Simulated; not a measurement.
# HfB5: one candidate of a structure search, part 2 of 2

Aim: relax a trial structure of HfB5 and see where it ends.

DFT PBE, scalar-relativistic, plane waves, PAW. Earlier steps stand in the parts before.

## Step 4: Relaxation on the finer mesh

The end of the coarse run is made exact in the group found at a tolerance of 0.06 Å and reduced to its primitive cell.

input.yaml

```yaml
crystal:
  lattice:
    - [0.0, 2.9670284067, 2.9670284067]
    - [2.9670284067, 0.0, 2.9670284067]
    - [2.9670284067, 2.9670284067, 0.0]
  atoms:
    - { symbol: Hf, position: [0.0, 0.0, 0.0] }
    - { symbol: B, position: [0.25, 0.25, 0.25] }
    - { symbol: B, position: [0.6091128285, 0.6091128285, 0.6091128285] }
    - { symbol: B, position: [0.1726615144, 0.6091128285, 0.6091128285] }
    - { symbol: B, position: [0.6091128285, 0.6091128285, 0.1726615144] }
    - { symbol: B, position: [0.6091128285, 0.1726615144, 0.6091128285] }
basis:
  ecutwfc: 420
kpoints:
  mp_grid: { grid: [12, 12, 12] }
hamiltonian:
  xc: pbe
scf:
  occupations: { method: gaussian, width: 0.1 }
output:
  forces: true
  stress: true
  eigenvalues: true
  write_density: true
  write_potential: true
  elf: true
  volumetric_format: npy
relax:
  adjacent_minimum: "off"
  f_tol: 0.01
  max_steps: 80
  cell: { stress_tol: 0.05 }
```

On the command line:

```
$ dft run input.yaml --threads 1 --pin off --max-ram 2560MiB --backend cpu --events-out ev --progress --plain --runs-dir out
```

Output:

```text
Warning: RAYON_NUM_THREADS=1 ignored (pool sized by the plan → 1); use --threads N
Engine: dft, x86_64-unknown-linux-gnu
Pseudopotentials: kind: paw
Pseudopotential: Hf, paw, valence charge 26, recommended cutoff 420 eV (normal), Hf.paw
Pseudopotential: B, paw, valence charge 3, recommended cutoff 420 eV (normal), B.paw
Functional definition: PBE
  parameter kappa = 0.804
  parameter beta = 0.06672455060314922
  exchange = pbe_x(kappa = kappa, mu = beta*pi^2/3)
  correlation = pbe_c(beta = beta)
Crystal: 6 atoms, lattice volume = 52.239 Å³
Basis set: ecut = 420 eV, 965 PW (Γ), exchange–correlation on 60×60×60 points (8 copies of the dense FFT grid, shifted against one another)
Bands: 27, of which v1, the nominal top of the filled ones, is band 21 counted from 1 (20 counted from 0)
Symmetry: 24 space group operations
Space group: F-43m (ITA 216), of the structure as read, at distance tolerance 3.7e-5 Å
k-points: 72 of 1728 (time reversal used)
Non-local potential: Hf, projectors of the file, l = 0: 3, l = 1: 2, l = 2: 2, l = 3: 3
Non-local potential: B, projectors of the file, l = 0: 2, l = 1: 2, l = 2: 1
PAW form: soft (Blöchl's): semilocal exchange-correlation on the pseudo side does not see the compensation charge
PAW one-centre angular grid: Hf, 590 points (default); XC on 64 Gauss nodes
PAW one-centre angular grid: B, 110 points (default); XC on 64 Gauss nodes
Initial density: superposition of atomic densities (neutral atoms: chi_scale 0, normalization atom), corrected by the library's trained network
Initial wavefunctions: pseudopotential atomic-orbital guess
Functional: x = pbe(κ = 0.804, μ = 0.2195149727645171), c = pbe(β = 0.06672455060314922)
SCF iter   1: F=—  HF=-16496.148102 eV  |F-HF|=—  |Δ(HF+E_count)|=         —  Δρ=1.05e-2  dr2=7.91e-2  ethr=1.77e-3  ⟨swp⟩=4.9  Hψ=7294  notcnv=0  defer=5
preconditioner: auto → Kerker (q_TF=auto, 2.620 Å⁻¹)  [metal: Δε(μ)=0.003 eV  Ē_g=14.692 eV  σ=0.100 eV  W_gap=0.02  n_scr=14 (ndim 8)  ℏωp=32.1 eV  f_vac=0.000  D(μ)=2.23/eV (n_scr^D=14)]
SCF iter   2: F=—  HF=-16496.134410 eV  |F-HF|=—  |Δ(HF+E_count)|=   1.37e-2  Δρ=6.04e-3  dr2=2.63e-2  ethr=1.93e-4  ⟨swp⟩=1.0  Hψ=2520  notcnv=0  defer=5
SCF iter   3: F=—  HF=-16496.126619 eV  |F-HF|=—  |Δ(HF+E_count)|=   7.79e-3  Δρ=7.44e-4  dr2=4.44e-4  ethr=6.40e-5  ⟨swp⟩=2.0  Hψ=2431  notcnv=0  defer=5
SCF iter   4: F=—  HF=-16496.126550 eV  |F-HF|=—  |Δ(HF+E_count)|=   6.91e-5  Δρ=4.14e-4  dr2=7.75e-5  ethr=1.08e-6  ⟨swp⟩=2.0  Hψ=3297  notcnv=0  defer=5
SCF iter   5: F=—  HF=-16496.126458 eV  |F-HF|=—  |Δ(HF+E_count)|=   9.19e-5  Δρ=1.76e-4  dr2=1.11e-5  ethr=1.89e-7  ⟨swp⟩=2.0  Hψ=3299  notcnv=0  defer=5
SCF iter   6: F=—  HF=-16496.126458 eV  |F-HF|=—  |Δ(HF+E_count)|=   1.95e-7  Δρ=2.86e-5  dr2=3.00e-7  ethr=2.71e-8  ⟨swp⟩=2.6  Hψ=3391  notcnv=0  defer=5
SCF iter   7: F=-16496.126458 eV  HF=-16496.126458 eV  |F-HF|=2.33e-8  |Δ(HF+E_count)|=   6.98e-9  Δρ=5.52e-6  dr2=1.06e-8  ethr=2.44e-10  ⟨swp⟩=11.4  Hψ=12681  notcnv=0
SCF 1 converged in 7 iterations: F = -16496.126458 eV  dr2 = 1.06e-8
relax step   1: F+E_penalty+E_count = -16496.12645802 eV  Δ(F+E_penalty+E_count) = +0.000e0 eV  max|allowed force component| = 3.234e-2 eV/Å  Δτ_max = 0.0000 Å  P = +0.026 GPa  Ω = 52.239 Å³  (7 SCF iters, dr2 threshold 1.00e-7 eV, accepted)
Crystal: 6 atoms, lattice volume = 52.303 Å³
Initial density: handed on by an earlier stage of this run
Initial wavefunctions: those handed on with the density
iter 1 solved again at ethr=1.13e-7 eV; its pass at ethr=3.10e-3 eV (dr2=4.64e-5 eV) is discarded
SCF iter   1: F=—  HF=-16496.126588 eV  |F-HF|=—  |Δ(HF+E_count)|=         —  Δρ=2.06e-4  dr2=4.74e-5  ethr=1.13e-7  ⟨swp⟩=2.0  Hψ=8862  notcnv=0
preconditioner: auto → Kerker (q_TF=auto, 2.620 Å⁻¹)  [metal: Δε(μ)=0.013 eV  Ē_g=14.656 eV  σ=0.100 eV  W_gap=0.07  n_scr=14 (ndim 8)  ℏωp=32.1 eV  f_vac=0.000  D(μ)=2.27/eV (n_scr^D=14)]
SCF iter   2: F=—  HF=-16496.126581 eV  |F-HF|=—  |Δ(HF+E_count)|=   7.47e-6  Δρ=1.17e-4  dr2=1.47e-5  ethr=1.13e-7  ⟨swp⟩=1.6  Hψ=2007  notcnv=0
SCF iter   3: F=—  HF=-16496.126576 eV  |F-HF|=—  |Δ(HF+E_count)|=   4.52e-6  Δρ=2.18e-5  dr2=2.36e-7  ethr=3.58e-8  ⟨swp⟩=2.5  Hψ=3181  notcnv=0
SCF iter   4: F=—  HF=-16496.126576 eV  |F-HF|=—  |Δ(HF+E_count)|=   4.23e-7  Δρ=1.05e-5  dr2=6.69e-8  ethr=1.59e-10  ⟨swp⟩=8.7  Hψ=14652  notcnv=0
SCF iter   5: F=-16496.126576 eV  HF=-16496.126576 eV  |F-HF|=1.87e-9  |Δ(HF+E_count)|=   8.15e-9  Δρ=2.83e-6  dr2=3.52e-9  ethr=1.59e-10  ⟨swp⟩=7.1  Hψ=10348  notcnv=0
SCF 2 converged in 5 iterations: F = -16496.126576 eV  dr2 = 3.52e-9
relax step   2: F+E_penalty+E_count = -16496.12657589 eV  Δ(F+E_penalty+E_count) = -1.179e-4 eV  max|allowed force component| = 2.615e-2 eV/Å  Δτ_max = 0.0011 Å  P = -0.145 GPa  Ω = 52.303 Å³  energy of the carried Pulay correction = -8.900e-5 eV  (5 SCF iters, dr2 threshold 6.54e-8 eV, accepted)
Crystal: 6 atoms, lattice volume = 52.299 Å³
iter 1 solved again at ethr=2.15e-6 eV; its pass at ethr=3.10e-3 eV (dr2=8.80e-4 eV) is discarded
SCF iter   1: F=—  HF=-16496.127108 eV  |F-HF|=—  |Δ(HF+E_count)|=         —  Δρ=8.93e-4  dr2=9.08e-4  ethr=2.15e-6  ⟨swp⟩=1.1  Hψ=8230  notcnv=0
preconditioner: auto → Kerker (q_TF=auto, 2.620 Å⁻¹)  [metal: Δε(μ)=0.003 eV  Ē_g=14.656 eV  σ=0.100 eV  W_gap=0.01  n_scr=14 (ndim 8)  ℏωp=32.1 eV  f_vac=0.000  D(μ)=2.20/eV (n_scr^D=14)]
SCF iter   2: F=—  HF=-16496.126906 eV  |F-HF|=—  |Δ(HF+E_count)|=   2.01e-4  Δρ=4.97e-4  dr2=2.73e-4  ethr=2.15e-6  ⟨swp⟩=1.3  Hψ=1966  notcnv=0
SCF iter   3: F=—  HF=-16496.126817 eV  |F-HF|=—  |Δ(HF+E_count)|=   8.94e-5  Δρ=7.69e-5  dr2=3.84e-6  ethr=6.67e-7  ⟨swp⟩=2.1  Hψ=2816  notcnv=0
SCF iter   4: F=—  HF=-16496.126814 eV  |F-HF|=—  |Δ(HF+E_count)|=   3.06e-6  Δρ=4.88e-5  dr2=1.67e-6  ethr=9.37e-9  ⟨swp⟩=2.0  Hψ=3429  notcnv=0
SCF iter   5: F=—  HF=-16496.126813 eV  |F-HF|=—  |Δ(HF+E_count)|=   7.25e-7  Δρ=1.76e-5  dr2=1.91e-7  ethr=4.06e-9  ⟨swp⟩=2.0  Hψ=3058  notcnv=0
SCF iter   6: F=-16496.126813 eV  HF=-16496.126813 eV  |F-HF|=5.02e-9  |Δ(HF+E_count)|=   4.95e-8  Δρ=3.43e-6  dr2=5.02e-9  ethr=1.28e-10  ⟨swp⟩=7.7  Hψ=11560  notcnv=0
SCF 3 converged in 6 iterations: F = -16496.126813 eV  dr2 = 5.02e-9
relax step   3: F+E_penalty+E_count = -16496.12681304 eV  Δ(F+E_penalty+E_count) = -2.372e-4 eV  max|allowed force component| = 7.913e-3 eV/Å  Δτ_max = 0.0036 Å  P = +0.122 GPa  Ω = 52.299 Å³  energy of the carried Pulay correction = -8.347e-5 eV  (6 SCF iters, dr2 threshold 5.24e-8 eV, accepted)
Crystal: 6 atoms, lattice volume = 52.319 Å³
iter 1 solved again at ethr=1.12e-7 eV; its pass at ethr=3.10e-3 eV (dr2=4.61e-5 eV) is discarded
SCF iter   1: F=—  HF=-16496.126825 eV  |F-HF|=—  |Δ(HF+E_count)|=         —  Δρ=2.05e-4  dr2=4.72e-5  ethr=1.12e-7  ⟨swp⟩=1.1  Hψ=8247  notcnv=0
preconditioner: auto → Kerker (q_TF=auto, 2.620 Å⁻¹)  [metal: Δε(μ)=0.007 eV  Ē_g=14.658 eV  σ=0.100 eV  W_gap=0.04  n_scr=14 (ndim 8)  ℏωp=32.1 eV  f_vac=0.000  D(μ)=2.23/eV (n_scr^D=14)]
SCF iter   2: F=—  HF=-16496.126818 eV  |F-HF|=—  |Δ(HF+E_count)|=   7.33e-6  Δρ=1.13e-4  dr2=1.38e-5  ethr=1.12e-7  ⟨swp⟩=1.2  Hψ=1958  notcnv=0
SCF iter   3: F=—  HF=-16496.126812 eV  |F-HF|=—  |Δ(HF+E_count)|=   5.94e-6  Δρ=1.84e-5  dr2=2.42e-7  ethr=3.37e-8  ⟨swp⟩=2.2  Hψ=2858  notcnv=0
SCF iter   4: F=—  HF=-16496.126812 eV  |F-HF|=—  |Δ(HF+E_count)|=   2.99e-7  Δρ=1.17e-5  dr2=9.65e-8  ethr=9.11e-11  ⟨swp⟩=8.8  Hψ=14821  notcnv=0
SCF iter   5: F=-16496.126812 eV  HF=-16496.126812 eV  |F-HF|=8.01e-9  |Δ(HF+E_count)|=   4.43e-8  Δρ=3.89e-6  dr2=9.37e-9  ethr=9.11e-11  ⟨swp⟩=5.1  Hψ=11204  notcnv=0
SCF 4 converged in 5 iterations: F = -16496.126812 eV  dr2 = 9.37e-9
relax step   4: F+E_penalty+E_count = -16496.12681159 eV  Δ(F+E_penalty+E_count) = +1.453e-6 eV  max|allowed force component| = 2.127e-4 eV/Å  Δτ_max = 0.0007 Å  P = -0.005 GPa  Ω = 52.319 Å³  energy of the carried Pulay correction = -1.108e-4 eV  (5 SCF iters, dr2 threshold 3.73e-8 eV, accepted)
Initial wavefunctions: pseudopotential atomic-orbital guess (no wavefunctions were taken with the density)
iter 1 solved again at ethr=9.50e-9 eV; its pass at ethr=3.10e-3 eV (dr2=3.90e-6 eV) is discarded
SCF iter   1: F=—  HF=-16496.126926 eV  |F-HF|=—  |Δ(HF+E_count)|=         —  Δρ=5.50e-6  dr2=1.06e-8  ethr=9.50e-9  ⟨swp⟩=4.0  Hψ=12879  notcnv=0
preconditioner: auto → Kerker (q_TF=auto, 2.620 Å⁻¹)  [metal: Δε(μ)=0.007 eV  Ē_g=14.657 eV  σ=0.100 eV  W_gap=0.04  n_scr=14 (ndim 8)  ℏωp=32.1 eV  f_vac=0.000  D(μ)=2.22/eV (n_scr^D=14)]
SCF iter   2: F=—  HF=-16496.126929 eV  |F-HF|=—  |Δ(HF+E_count)|=   2.60e-6  Δρ=2.99e-6  dr2=2.46e-9  ethr=2.58e-11  ⟨swp⟩=2.0  Hψ=3428  notcnv=0
SCF iter   3: F=—  HF=-16496.126929 eV  |F-HF|=—  |Δ(HF+E_count)|=  4.07e-10  Δρ=1.93e-6  dr2=1.19e-9  ethr=6.00e-12  ⟨swp⟩=2.0  Hψ=2450  notcnv=0
SCF iter   4: F=—  HF=-16496.126929 eV  |F-HF|=—  |Δ(HF+E_count)|=  4.15e-10  Δρ=8.33e-7  dr2=2.44e-10  ethr=2.90e-12  ⟨swp⟩=1.5  Hψ=2718  notcnv=0
SCF iter   5: F=-16496.126929 eV  HF=-16496.126929 eV  |F-HF|=7.28e-12  |Δ(HF+E_count)|=  6.91e-11  Δρ=1.79e-7  dr2=1.23e-11  ethr=1.00e-12  ⟨swp⟩=4.6  Hψ=9756  notcnv=0
SCF 5 converged in 5 iterations: F = -16496.126929 eV  dr2 = 1.23e-11
relax step   5: F+E_penalty+E_count = -16496.12692850 eV  Δ(F+E_penalty+E_count) = -1.169e-4 eV  max|allowed force component| = 2.624e-4 eV/Å  Δτ_max = 0.0000 Å  P = -0.001 GPa  Ω = 52.319 Å³  stress off target by 1.27e-3 GPa  SCF on the basis re-selected at this cell (its energy is not comparable with the rows above)  (5 SCF iters)
basis re-selected at this cell: Δ(F+E_penalty+E_count) = -1.169e-4 eV, ΔP = +0.003 GPa vs the last step (what re-selecting the basis moved, of the pressure what is left beyond the Pulay correction that the steps carried, after the strain that the cell walked since its last selection, with what the two solves' SCF thresholds leave and, on support functions, any second-order correction that the steps lacked; it is no measure of the basis error at this ecutwfc). This SCF's stress stands 1.27e-3 GPa from its target on what of the cell is left free (relax.cell.stress_tol is 5.00e-2 GPa) and its largest allowed force component is 2.62e-4 eV/Å (relax.f_tol is 1.00e-2 eV/Å): within both
SCF converged after 5 iterations
Free energy (F): -16496.126929 eV
Harris-Foulkes:  -16496.126929 eV  (|F-HF|=7.28e-12)
Internal energy: -16496.115816 eV  (E = F + TS)
E sigma→0 (E₀):  -16496.121372 eV
Entropy (-TS):   -0.011112 eV (-1.852 meV/atom)
Fermi energy:    15.267502 eV
--- Per-component energies (eV) ---
  E_band       = 85.179194
  E_kinetic    = 658.492952
  E_local      = -6129.504189  (includes V_loc(G=0)·N_el)
  E_nonlocal   = -1183.411677
  E_hartree    = 2894.972241
  E_xc         = -459.917337
  E_vxc        = -456.288015  (∫ρ·V_xc dr)
  E_paw        = -7321.681627  (= ΣΔE_a)
  E_vpaw       = 1405.945565  (= ΣTr[D̂ρ^β])
  E_aug_tail   = -0.000016  (compensation charges beyond the density's cutoff)
  E_ewald      = -4955.066163
  E_smearing   = -0.011112  (= −TS)
  E_closure    = -0.000000  (closes the sum)
  Σ components = -16496.126929   (vs F -16496.126929, Δ=0.00e0)
--- Forces (eV/Å), atoms counted from 1 ---
  atom   1  Hf    -0.00000000     0.00000000     0.00000000
  atom   2  B     -0.00000000     0.00000000     0.00000000
  atom   3  B     -0.00026243    -0.00026243    -0.00026243
  atom   4  B     -0.00026243     0.00026243     0.00026243
  atom   5  B      0.00026243     0.00026243    -0.00026243
  atom   6  B      0.00026243    -0.00026243     0.00026243
  max |Σ_I F_I| component: 2.54e-16 eV/Å
--- Stress (GPa, compression-positive) ---
       -0.001268      -0.000000      -0.000000
       -0.000000      -0.001268      -0.000000
       -0.000000       0.000000      -0.001268
  P = ⅓ Tr σ = -0.0013 GPa (-0.013 kbar)
--- Band table (eV; the first three rows and the last of 72) ---
  k-point 0: bands = ["-45.1717", "-14.0110", "-14.0110", "-14.0110", "0.8890", "4.8082", "4.8279", "4.8279", "4.8279", "4.8536", "4.8536", "4.8536", "8.3596", "9.9426", "9.9426", "9.9426", "12.2902", "12.2902", "12.6537", "12.6537", "12.6537", "12.6686", "18.6640", "18.6640", "18.6640", "23.8517", "23.8517"]
  k-point 1: bands = ["-45.1716", "-14.0171", "-14.0119", "-14.0119", "0.9685", "4.8092", "4.8264", "4.8290", "4.8290", "4.8523", "4.8523", "4.8536", "8.1851", "9.5802", "9.8963", "9.8963", "12.0101", "12.0101", "12.7201", "13.1226", "13.1226", "13.3758", "18.3049", "18.6491", "18.6491", "23.5977", "23.5977"]
  k-point 2: bands = ["-45.1714", "-14.0337", "-14.0144", "-14.0144", "1.2013", "4.8112", "4.8226", "4.8321", "4.8321", "4.8490", "4.8490", "4.8538", "7.5933", "9.1398", "9.7451", "9.7451", "11.8798", "11.8798", "13.0940", "13.8051", "13.8051", "14.6914", "17.5452", "18.5820", "18.5820", "23.0605", "23.0605"]
  k-point 71: bands = ["-45.1699", "-14.0706", "-14.0697", "-14.0460", "2.9616", "4.8302", "4.8344", "4.8375", "4.8387", "4.8413", "4.8447", "4.8568", "6.2776", "6.5622", "7.4655", "11.1825", "12.8850", "12.9072", "13.0349", "15.3348", "16.5686", "17.6692", "17.7531", "18.7088", "20.7675", "21.0998", "21.6774"]
--- Relaxed structure (4 steps of the walk, 4 accepted, 1 SCFs on fresh bases) ---
  F+E_penalty+E_count = -16496.12692850 eV   max|allowed force component| = 2.624e-4 eV/Å   (the final SCF, on the basis selected at the relaxed cell)
  cell:  # Å, volume = 52.3186 Å³
    - [3.190976735600864e-33, 2.968534717705455, 2.968534717705455]
    - [2.968534717705455, -8.018841736769435e-33, 2.968534717705455]
    - [2.968534717705455, 2.968534717705455, -8.152595252632941e-34]
  atoms:
    - { symbol: Hf, position: [3.2305376376760816e-17, 3.235409862334878e-17, 3.2402820869936754e-17] }
    - { symbol: B, position: [0.25, 0.25, 0.25] }
    - { symbol: B, position: [0.6087236842015514, 0.6087236842015514, 0.6087236842015514] }
    - { symbol: B, position: [0.17382894739534605, 0.6087236842015514, 0.6087236842015515] }
    - { symbol: B, position: [0.6087236842015514, 0.6087236842015514, 0.17382894739534605] }
    - { symbol: B, position: [0.6087236842015514, 0.17382894739534605, 0.6087236842015515] }
```

Wall time 43 s (1 thread of Intel Xeon Platinum 8488C (Sapphire Rapids), shared host); peak memory 0.49 GiB.

The steps of the relaxation:

| step | energy from step 1 (eV/cell) | largest force component (eV/Å) | pressure (GPa) | volume (Å³) |
| --- | --- | --- | --- | --- |
| 1 | 0.0000 | 0.0323 | 0.03 | 52.24 |
| 2 | -0.0001 | 0.0262 | -0.14 | 52.30 |
| 3 | -0.0004 | 0.0079 | 0.12 | 52.30 |
| 4 | -0.0004 | 0.0002 | 0.00 | 52.32 |
| 5 | -0.0005 | 0.0003 | 0.00 | 52.32 |

Step 1 is the start. Step 5 repeats the geometry before it on a plane-wave basis chosen anew for that cell, so its energy need not be comparable with the rows above.

Lengths and angles in the start's conventional setting:

|  | before | after | change |
| --- | --- | --- | --- |
| a (Å) | 5.934 | 5.937 | +0.1 % |
| b (Å) | 5.934 | 5.937 | +0.1 % |
| c (Å) | 5.934 | 5.937 | +0.1 % |
| volume (Å³/atom) | 8.71 | 8.72 | +0.2 % |
| shortest distance (Å) | 1.831 | 1.826 | -0.3 % |
| space group (0.01 Å) | F-43m | F-43m | same |

The run keeps the 24 symmetry operations of the start, so it could not have lowered the symmetry.

The maps below are laid out on this run's own conventional cell (a, b, c = 5.937, 5.937, 5.937 Å).

Density in a lattice plane of the grid's cell (edges 5.94 and 5.94 Å, at 0.109 of the third edge), which holds B.

Ten even steps from ' ' (0.26 e/Å³) to '@' (6.41 e/Å³):
```
**++::                                      ::++
::..                                          ..
                                                
                                                
                                                
                                                
                                                
                      ..::..                    
                    ::++**++::                  
                  ..--##@@##--..                
                    ::++**++::                  
                      ..::..                    
                                                
                                                
                                                
                                                
                                                
::..                                          ..
**++::                                      ::++
@@##--..                                  ..--##
```
Columns run along the first of these edges and rows up along the second, over one cell in 24 and 20 even steps from the bottom left corner. Atoms in the plane (fractional): B at (0.11, 0.39), B at (0.61, 0.89), B at (0.39, 0.11), B at (0.89, 0.61).

ELF in the same plane.

Ten even steps from '0' (0.00) to '9' (0.74):
```
885213555568863258841258
543124443346730027862134
222356653346741137863222
323578865446887677765543
654578887545688877677888
864456887532334556777678
764335665322222236873114
764334442134543126872003
886555531258885214885236
997788631369996313688779
863258841258885213555568
730027862134543124443346
741137863222222356653346
887677765543323578865446
688877677888654578887545
334556777678864456887532
222236873114764335665322
543126872003764334442134
885214885236886555531258
996313688779997788631369
```
Columns run along the first of these edges and rows up along the second, over one cell in 24 and 20 even steps from the bottom left corner. Atoms in the plane (fractional): B at (0.11, 0.39), B at (0.61, 0.89), B at (0.39, 0.11), B at (0.89, 0.61).

Both are smooth fields of the valence electrons: close to the nuclei they are not physical.

The highest ELF values outside the cores: 0.81 between the atoms, 1.0 Å from B; 0.75 in the shell around B, 0.8 Å from B.

## Step 5: A run with other settings

input.yaml

```yaml
crystal:
  lattice:
    - [0.0, 2.9685347177, 2.9685347177]
    - [2.9685347177, 0.0, 2.9685347177]
    - [2.9685347177, 2.9685347177, 0.0]
  atoms:
    - { symbol: Hf, position: [0.0, 0.0, 0.0] }
    - { symbol: B, position: [0.25, 0.25, 0.25] }
    - { symbol: B, position: [0.6087236842, 0.6087236842, 0.6087236842] }
    - { symbol: B, position: [0.1738289474, 0.6087236842, 0.6087236842] }
    - { symbol: B, position: [0.6087236842, 0.6087236842, 0.1738289474] }
    - { symbol: B, position: [0.6087236842, 0.1738289474, 0.6087236842] }
basis:
  ecutwfc: 420
kpoints:
  mp_grid: { grid: [12, 12, 12] }
hamiltonian:
  xc: pbe
scf:
  occupations: { method: gaussian, width: 0.1 }
  convergence: { dr2_threshold: 1.0e-20 }
  max_iter: 75
output:
  forces: true
  eigenvalues: true
  stress: true
```

On the command line:

```
$ dft run input.yaml --threads 1 --pin off --max-ram 2560MiB --backend cpu --events-out ev --progress --plain --runs-dir out
```

Output (excerpt; [...] marks lines left out):

```text
Warning: RAYON_NUM_THREADS=1 ignored (pool sized by the plan → 1); use --threads N
[...]
[... 4 set-up lines as earlier in the session ...]
[...]
Crystal: 6 atoms, lattice volume = 52.319 Å³
Basis set: ecut = 420 eV, 965 PW (Γ), exchange–correlation on 60×60×60 points (8 copies of the dense FFT grid, shifted against one another)
Bands: 27, of which v1, the nominal top of the filled ones, is band 21 counted from 1 (20 counted from 0)
[... 2 set-up lines as earlier in the session ...]
k-points: 72 of 1728 (time reversal used)
[...]
SCF iter   1: F=—  HF=-16496.148299 eV  |F-HF|=—  |Δ(HF+E_count)|=         —  Δρ=1.05e-2  dr2=7.82e-2  ethr=1.77e-3  ⟨swp⟩=4.9  Hψ=7331  notcnv=0  defer=5
[...]
SCF iter  15: F=-16496.126929 eV  HF=-16496.126929 eV  |F-HF|=0.00e0  |Δ(HF+E_count)|=  3.64e-12  Δρ=4.32e-12  dr2=6.26e-21  ethr=1.00e-12  ⟨swp⟩=5.4  Hψ=3539  notcnv=0
[...]
SCF converged after 15 iterations
Free energy (F): -16496.126929 eV
[...]
E sigma→0 (E₀):  -16496.121372 eV
Entropy (-TS):   -0.011112 eV (-1.852 meV/atom)
Fermi energy:    15.267502 eV
[...]
--- Forces (eV/Å), atoms counted from 1 ---
  atom   1  Hf    -0.00000000     0.00000000     0.00000000
  atom   2  B     -0.00000000     0.00000000    -0.00000000
  atom   3  B     -0.00026378    -0.00026378    -0.00026378
  atom   4  B     -0.00026378     0.00026378     0.00026378
  atom   5  B      0.00026378     0.00026378    -0.00026378
  atom   6  B      0.00026378    -0.00026378     0.00026378
[...]
--- Stress (GPa, compression-positive) ---
       -0.001270       0.000000      -0.000000
        0.000000      -0.001270       0.000000
       -0.000000       0.000000      -0.001270
  P = ⅓ Tr σ = -0.0013 GPa (-0.013 kbar)
--- Band table (eV; the first three rows and the last of 72) ---
[... band rows left out ...]
[...]
```

Run time: 12 s. Hardware: 1 thread of Intel Xeon Platinum 8488C (Sapphire Rapids), shared host; peak memory 0.46 GiB.

## Step 6: Can this result be trusted?

The program finished normally. Convergence says nothing about whether the input makes sense.

Look at the input: scf.convergence.dr2_threshold is 1.0e-20. The risk: threshold needlessly tight. No harm here: the energy lies within 1 meV an atom of the sound run's.

The way back: delete scf.convergence.dr2_threshold (the default then holds).

| run | ending | energy change | pressure (GPa) | gap (eV) | force (eV/Å) | cycles | time |
| --- | --- | --- | --- | --- | --- | --- | --- |
| step 4 | converged | 0 | 0.0 | 0.00 | 0.00 | - | 43 s |
| altered | converged | 0.0 meV/atom | 0.0 | 0.00 | 0.00 | 15 | 12 s |

The changed convergence setting doesn't alter the result here (within 0.5 meV/atom).

## Step 7: What came out

This closing draws on all 2 parts. Changes of volume or cell count from the first structure of part 1.

| quantity | value |
| --- | --- |
| symmetry at the end (tolerance 0.05 Å) | space group F-43m (No. 216) |
| conventional cell | a = 5.937 Å, b = 5.937 Å, c = 5.937 Å, α = 90.00°, β = 90.00°, γ = 90.00° |
| volume | 8.72 Å³/atom |
| energy over the elements | +0.80 eV/atom |
| gap on the mesh | none (metal) |

What this shows: The space group F-43m (No. 216) is kept, and the volume per atom shrinks by 3.6 % from the first guess. The formation energy is positive, so the separate elements lie lower. No finished test with a distortion of lower symmetry is shown, so the end may be a saddle point. Spin-orbit coupling is left out for Hf.
